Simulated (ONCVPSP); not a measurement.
**An ONCV potential for Zn, from input to tests**

Task: generate the file, and judge it by its errors in other configurations, its logarithmic derivatives, its ghosts and its cutoff.

Method: ONCVPSP 4.0.1.1 (patched build), PBE, scalar-relativistic.

## (1) The atom and the settings

Typed settings, in words:

```json
{
  "element": "zinc (Zn, Z = 30)",
  "type": "optimised norm-conserving Vanderbilt (ONCV)",
  "frozen core": "[Ne]",
  "valence charge": "20",
  "reference configuration": "3s2 3p6 3d10 4s2",
  "partial waves": "3s+4s: rc 1.05 bohr, ncon 4, nbas 8, qcut 13.9 1/bohr, 2 projectors; 3p: rc 1.05 bohr, ncon 5, nbas 9, qcut 12.6 1/bohr, 2 projectors, debl 0.8 Ha; 3d: rc 1.40 bohr, ncon 4, nbas 9, qcut 9.7 1/bohr, 2 projectors, debl 1.3 Ha",
  "local potential": "polynomial inside 0.65 bohr (lpopt 5, dvloc0 6 Ha)",
  "core correction": "not asked for"
}
```

An earlier all-electron run gives the scale for the radii.

All-electron outer shells of the reference configuration (PBE, scalar-relativistic, ld1.x):

```csv
shell,level (eV),outermost node (bohr),outermost maximum (bohr)
2p,-1004.03,–,0.15
3s,-129.23,0.28,0.59
3p,-83.40,0.25,0.59
3d,-10.14,–,0.57
4s,-5.98,0.85,2.09
4p,-1.12,0.92,3.08
```

## (2) The generation run

Contents of Zn.dat:

```
# ATOM AND REFERENCE CONFIGURATION
# atsym  z   nc   nv     iexc    psfile
  Zn 30.00    3    4        4      upf
#
#   n    l    f
    1    0    2.00
    2    0    2.00
    2    1    6.00
    3    0    2.00
    3    1    6.00
    3    2   10.00
    4    0    2.00
#
# PSEUDOPOTENTIAL AND OPTIMIZATION
# lmax
    2
#
#   l,   rc,      ep,       ncon, nbas, qcut
    0    1.05    0.00    4    8   13.90
    1    1.05    0.00    5    9   12.60
    2    1.40    0.00    4    9    9.70
#
# LOCAL POTENTIAL
# lloc, lpopt,  rc(5),   dvloc0
    4    5    0.65    6.00
#
# VANDERBILT-KLEINMAN-BYLANDER PROJECTORs
# l, nproj, debl
    0    2    1.00
    1    2    0.80
    2    2    1.30
#
# MODEL CORE CHARGE
# icmod, fcfact, rcfact
    0    0.00    0.00
#
# LOG DERIVATIVE ANALYSIS
# epsh1, epsh2, depsh
   -6.00    5.00    0.04
#
# OUTPUT GRID
# rlmax, drl
    6.00    0.01
#
# TEST CONFIGURATIONS
# ncnf
    4
# nvcnf
#   n    l    f
    4
    3    0    2.00
    3    1    6.00
    3    2   10.00
    4    0    1.00
#
    4
    3    0    2.00
    3    1    6.00
    3    2   10.00
    4    0    0.00
#
    4
    3    0    2.00
    3    1    6.00
    3    2    9.00
    4    0    0.00
#
    4
    3    0    2.00
    3    1    6.00
    3    2    8.00
    4    0    0.00
#
```

The run is started by

```bash
$ oncvpsp.x < Zn.dat > Zn.out
```

What the program wrote to Zn.out (without the consistency checks and plot data):

```text
ONCVPSP  (Optimized Norm-Conservinng Vanderbilt PSeudopotential)
scalar-relativistic version 4.0.1.1, modified

#   n    l    f        energy (Ha)
    1    0    2.00    -3.5006446E+02
    2    0    2.00    -4.2567923E+01
    2    1    6.00    -3.6897366E+01
    3    0    2.00    -4.7492011E+00
    3    1    6.00    -3.0649849E+00
    3    2   10.00    -3.7265387E-01
    4    0    2.00    -2.1971926E-01

Reference configufation results
  iterations    29
  all-electron total energy (Ha)   -1.79601874D+03

Begin loop to  construct optimized pseudo wave functions
and semi-local pseudopoentials for all angular momenta

Calculating optimized projector #   1

 for l=   0

    Fraction of norm inside rc  0.915307
    Optimizing pswf for qcut=  13.91 a_B^-1,  ecut=  96.71 Ha
    Residual kinetic energy error=  7.26D-08 Ha

    Energy error per electron        Cutoff
         Ha          eV             Ha
         0.01000     0.27211       47.14
         0.00100     0.02721       60.58
         0.00010     0.00272       71.91
         0.00001     0.00027       80.51

Calculating optimized projector #   2

 for l=   0

    Fraction of norm inside rc  0.029011
    Optimizing pswf for qcut=  13.91 a_B^-1,  ecut=  96.71 Ha
    Residual kinetic energy error=  2.73D-08 Ha

    Energy error per electron        Cutoff
         Ha          eV             Ha
         0.01000     0.27211       30.11
         0.00100     0.02721       49.99
         0.00010     0.00272       64.37
         0.00001     0.00027       76.04

WARNING wellstate: negative energy specified for n= 4 l=  1
WARNING scattering state with energy  0.25000000
WARNING will be used for the first projector

   Wellstate for l =  1  n =  4
     eigenvalue =   0.2500
     asymptotic potential =   0.7500
     half-point radius =  3.0922

Calculating optimized projector #   1

 for l=   1

    Fraction of norm inside rc  0.877669
    Optimizing pswf for qcut=  12.60 a_B^-1,  ecut=  79.33 Ha
    Residual kinetic energy error=  1.29D-06 Ha

    Energy error per electron        Cutoff
         Ha          eV             Ha
         0.01000     0.27211       39.74
         0.00100     0.02721       50.05
         0.00010     0.00272       58.60
         0.00001     0.00027       65.73

Calculating optimized projector #   2

 for l=   1

    Fraction of norm inside rc  0.037784
    Optimizing pswf for qcut=  12.60 a_B^-1,  ecut=  79.33 Ha
    Residual kinetic energy error=  4.27D-07 Ha

    Energy error per electron        Cutoff
         Ha          eV             Ha
         0.01000     0.27211       28.91
         0.00100     0.02721       40.53
         0.00010     0.00272       50.36
         0.00001     0.00027       58.51

   Wellstate for l =  2  n =  4
     eigenvalue =   0.9273
     asymptotic potential =   1.4273
     half-point radius =  3.0259

Calculating optimized projector #   1

 for l=   2

    Fraction of norm inside rc  0.850583
    Optimizing pswf for qcut=   9.69 a_B^-1,  ecut=  46.95 Ha
    Residual kinetic energy error=  2.88D-04 Ha

    Energy error per electron        Cutoff
         Ha          eV             Ha
         0.01000     0.27211       37.83
         0.00100     0.02721       43.59
         0.00010     0.00272       84.26
         0.00001     0.00027      163.35

Calculating optimized projector #   2

 for l=   2

    Fraction of norm inside rc  0.098536
    Optimizing pswf for qcut=   9.69 a_B^-1,  ecut=  46.95 Ha
    Residual kinetic energy error=  2.76D-04 Ha

    Energy error per electron        Cutoff
         Ha          eV             Ha
         0.01000     0.27211       36.38
         0.00100     0.02721       43.36
         0.00010     0.00272       60.23
         0.00001     0.00027      160.78

Construct Vanderbilt / Kleinmman-Bylander projectors

B matrix Hermiticity error, ll=   0
   1   2    5.6304E-04

  Orthonormal projector coefficients  2.5231E+01  3.3678E+00

B matrix Hermiticity error, ll=   1
   1   2    4.3421E-04

  Orthonormal projector coefficients  8.2237E+00  1.1914E+00

B matrix Hermiticity error, ll=   2
   1   2    1.7224E-04

  Orthonormal projector coefficients -6.2829E+00 -4.2978E+00

Pseudoatom total energy -216.715346

Diagnostic tests using Vanderbilt-Kleinman-Bylander pseudopotentials
  1 or more projectors used as specified by nproj input data

   l    rcore       rmatch      e in        delta e   norm test  slope test

   0   1.0541857   1.0861931  -4.7492011   0.0000081   1.0002532   1.0002470
   0   1.0541857   1.0861931  -0.2197193   0.0000104   1.0000797   1.0000648

   1   1.0541857   1.0861931  -3.0649849   0.0000070   1.0002167   1.0002403
   1   1.0541857   1.0861931   0.2500000   0.0000855   1.0004591   1.0004591

   2   1.4048184   1.4474718  -0.3726539  -0.0000048   1.0001501   1.0001604
   2   1.4048184   1.4474718   0.9273461   0.0000105   1.0002743   1.0002743

 Testing for bound ghosts
   n   l    E NL Schr. Eq   E Basis Diag.   E Cutoff

   1   0       -4.749193       -4.749181    237.27
   2   0       -0.219709        0.077614    237.27

   2   1       -3.064978       -3.064900    356.36

   3   2       -0.372659       -0.371243    224.81

 Testing for highly-localized positive-energy ghosts
       l    <radius>/rc     E Basis Diag.   E Cutoff

Test configuration 0

   n   l     f        eae           eps        diff
   1   0  2.0000 -350.06445616
   2   0  2.0000  -42.56792348
   2   1  6.0000  -36.89736575
   3   0  2.0000   -4.74920109   -4.74919299    8.09D-06
   3   1  6.0000   -3.06498485   -3.06497788    6.97D-06
   3   2 10.0000   -0.37265387   -0.37265867   -4.80D-06
   4   0  2.0000   -0.21971926   -0.21970886    1.04D-05

    Total energies and differences
      AE_ref= -1.79601874D+03  AE_tst= -1.79601874D+03  dif=  0.00D+00
      PS_ref= -2.16715346D+02  PS_tst= -2.16715346D+02  dif=  4.95D-12
      PSP excitation error= -4.95D-12

Test configuration 1

   n   l     f        eae           eps        diff
   1   0  2.0000 -350.42135238
   2   0  2.0000  -42.91734076
   2   1  6.0000  -37.24740084
   3   0  2.0000   -5.10449800   -5.10480978   -3.12D-04
   3   1  6.0000   -3.42081080   -3.42096728   -1.56D-04
   3   2 10.0000   -0.72618666   -0.72711547   -9.29D-04
   4   0  1.0000   -0.51441851   -0.51417432    2.44D-04

    Total energies and differences
      AE_ref= -1.79601874D+03  AE_tst= -1.79565534D+03  dif=  3.63D-01
      PS_ref= -2.16715346D+02  PS_tst= -2.16352019D+02  dif=  3.63D-01
      PSP excitation error=  7.37D-05

Test configuration 2

   n   l     f        eae           eps        diff
   1   0  2.0000 -350.83756540
   2   0  2.0000  -43.32207430
   2   1  6.0000  -37.65307431
   3   0  2.0000   -5.51656336   -5.51768449   -1.12D-03
   3   1  6.0000   -3.83325218   -3.83397537   -7.23D-04
   3   2 10.0000   -1.13393886   -1.13635852   -2.42D-03

    Total energies and differences
      AE_ref= -1.79601874D+03  AE_tst= -1.79497759D+03  dif=  1.04D+00
      PS_ref= -2.16715346D+02  PS_tst= -2.15674621D+02  dif=  1.04D+00
      PSP excitation error=  4.29D-04

Test configuration 3

   n   l     f        eae           eps        diff
   1   0  2.0000 -351.62881192
   2   0  2.0000  -44.13272502
   2   1  6.0000  -38.46184034
   3   0  2.0000   -6.28704514   -6.28606837    9.77D-04
   3   1  6.0000   -4.59603184   -4.59522254    8.09D-04
   3   2  9.0000   -1.86385530   -1.85836445    5.49D-03

    Total energies and differences
      AE_ref= -1.79601874D+03  AE_tst= -1.79348800D+03  dif=  2.53D+00
      PS_ref= -2.16715346D+02  PS_tst= -2.14185460D+02  dif=  2.53D+00
      PSP excitation error=  8.55D-04

Test configuration 4

   n   l     f        eae           eps        diff
   1   0  2.0000 -352.54641119
   2   0  2.0000  -45.07578734
   2   1  6.0000  -39.40284490
   3   0  2.0000   -7.15814426   -7.14636944    1.18D-02
   3   1  6.0000   -5.45753947   -5.44655363    1.10D-02
   3   2  8.0000   -2.69551654   -2.66732183    2.82D-02

    Total energies and differences
      AE_ref= -1.79601874D+03  AE_tst= -1.79121638D+03  dif=  4.80D+00
      PS_ref= -2.16715346D+02  PS_tst= -2.11929005D+02  dif=  4.79D+00
      PSP excitation error=  1.60D-02
```

Run time: 5.3 s. Hardware: 1 thread of Neoverse-N1, shared host.

The projector energies used in the p channel were -3.065, 0.250 Ha; the program set a typed value aside.

All-electron and pseudo partial waves u(r) = r·R(r), from the program's wave files:

| r (bohr) | 3d AE | 3d PS |
| --- | --- | --- |
| 0.070 | 0.0546 | 0.0046 |
| 0.140 | 0.2421 | 0.0350 |
| 0.210 | 0.4785 | 0.1096 |
| 0.280 | 0.6925 | 0.2356 |
| 0.350 | 0.8546 | 0.4064 |
| 0.420 | 0.9609 | 0.6043 |
| 0.490 | 1.0177 | 0.8039 |
| 0.560 | 1.0359 | 0.9784 |
| 0.630 | 1.0261 | 1.1050 |
| 0.700 | 0.9977 | 1.1718 |
| 0.770 | 0.9577 | 1.1780 |
| 0.840 | 0.9111 | 1.1329 |
| 0.910 | 0.8613 | 1.0523 |
| 0.980 | 0.8107 | 0.9530 |
| 1.050 | 0.7606 | 0.8510 |
| 1.120 | 0.7121 | 0.7590 |
| 1.190 | 0.6658 | 0.6838 |
| 1.260 | 0.6218 | 0.6260 |
| 1.330 | 0.5804 | 0.5806 |
| 1.400 | 0.5416 | 0.5415 |
| 1.470 | 0.5053 | 0.5052 |
| 1.540 | 0.4714 | 0.4713 |
| 1.610 | 0.4398 | 0.4398 |
| 1.680 | 0.4105 | 0.4104 |
| 1.750 | 0.3832 | 0.3831 |
| 1.820 | 0.3578 | 0.3577 |

## (3) The configuration tests of the same run

Energies count from the reference configuration 3s2 3p6 3d10 4s2; the error is all-electron less pseudo.

| valence configuration | charge | ΔE all-electron (eV) | error AE − PS (meV) |
| --- | --- | --- | --- |
| 3s2 3p6 3d10 4s1 | +1 | 9.889 | +2.0 |
| 3s2 3p6 3d10 4s0 | +2 | 28.331 | +12 |
| 3s2 3p6 3d9 4s0 | +3 | 68.865 | +23 |
| 3s2 3p6 3d8 4s0 | +4 | 130.678 | +435 |

## (4) Logarithmic derivatives

Taken from the files of the generation run. The phase is arctan(r·R′/R) of the radial function R, unwrapped, with energies in Ha. A pole is an energy at which the radial function vanishes at the test radius. The pseudo phase is shifted by a multiple of π to meet the all-electron one at the reference energy. Levels narrower than the energy grid can be missing from the poles. The last column is the largest difference on the grid between −0.5 and +0.5 Ha.

| channel | radius (bohr) | reference (Ha) | poles AE | poles PS | window around the reference with phases within 0.05 rad (Ha) | largest difference near zero (rad) |
| --- | --- | --- | --- | --- | --- | --- |
| s | 1.07 | -0.22 | -3.46 | -3.46 | the whole range | 0.000 |
| p | 1.07 | -3.06 | -1.61 | -1.61 | the whole range | 0.000 |
| d | 1.42 | -0.37 | 0.14 | 0.14 | the whole range | 0.000 |

Phases (rad) along the scan:

| E (Ha) | s AE | s PS | p AE | p PS |
| --- | --- | --- | --- | --- |
| -5.96 | -0.322 | -0.322 | 0.880 | 0.880 |
| -5.40 | -0.937 | -0.937 | 0.681 | 0.682 |
| -4.84 | -1.259 | -1.259 | 0.308 | 0.308 |
| -4.28 | -1.429 | -1.429 | -0.313 | -0.313 |
| -3.72 | -1.534 | -1.534 | -0.890 | -0.890 |
| -3.16 | -1.607 | -1.607 | -1.216 | -1.215 |
| -2.60 | -1.664 | -1.664 | -1.395 | -1.395 |
| -2.04 | -1.713 | -1.713 | -1.508 | -1.508 |
| -1.48 | -1.757 | -1.757 | -1.587 | -1.587 |
| -0.92 | -1.802 | -1.802 | -1.650 | -1.650 |
| -0.36 | -1.848 | -1.848 | -1.704 | -1.704 |
| 0.20 | -1.899 | -1.899 | -1.754 | -1.754 |
| 0.76 | -1.959 | -1.959 | -1.805 | -1.805 |
| 1.32 | -2.031 | -2.031 | -1.859 | -1.859 |
| 1.88 | -2.125 | -2.125 | -1.920 | -1.920 |
| 2.44 | -2.249 | -2.250 | -1.995 | -1.995 |
| 3.00 | -2.424 | -2.424 | -2.090 | -2.090 |
| 3.56 | -2.669 | -2.670 | -2.218 | -2.218 |
| 4.12 | -2.995 | -2.997 | -2.399 | -2.399 |
| 4.68 | -3.362 | -3.364 | -2.660 | -2.661 |

## (5) Convergence and ghost test

Read off the output, the cutoffs (Ha) at which the residual kinetic energy of the hardest occupied pseudo-wave falls to 1 and 0.1 mHa per electron: 61 Ha and 84 Ha.

The program's own ghost test: no bound ghost flagged; no localised positive-energy state flagged.

Cutoff (Ha) at which the first wave of each channel reaches a given error (Ha per electron):

| error | s | p | d |
| --- | --- | --- | --- |
| 1.0e-02 | 47.1 | 39.7 | 37.8 |
| 3.2e-03 | 54.3 | 45.3 | 40.9 |
| 1.0e-03 | 60.6 | 50.1 | 43.6 |
| 3.2e-04 | 66.8 | 54.5 | 47.6 |
| 1.0e-04 | 71.9 | 58.6 | 84.3 |
| 3.2e-05 | 76.6 | 62.1 | 148.6 |
| 1.0e-05 | 80.5 | 65.7 | 163.4 |

## (6) What came out

| quantity | value |
| --- | --- |
| cutoffs for 1 and 0.1 mHa per electron, occupied waves | 61 Ha and 84 Ha |
| bound ghosts | none found |
| GHOST(+) flags | none at low energy |
| largest test error (AE − PS) | +435 meV, for 3s2 3p6 3d8 4s0 |
| largest phase difference near zero energy, channels read | 0.000 rad |
| projector energies reset by the program | p: -3.065, 0.250 Ha |

In words: The worst unpolarised test, 3s2 3p6 3d8 4s0, is off by 435 meV on 130.7 eV; by total energies transferability rates as poor. That test lies far up in energy; among those under 40 eV, nearer to bonding, the largest error is 12 meV. It counts as hard, with 61 Ha needed at the looser tolerance. At the looser tolerance the 3s wave is the slowest; 3p needs 50 Ha. The program's ghost test flags no bound state. Near zero energy the phases of the channels with partial waves agree within 0.001 rad. All of this concerns the isolated atom, not yet a solid.
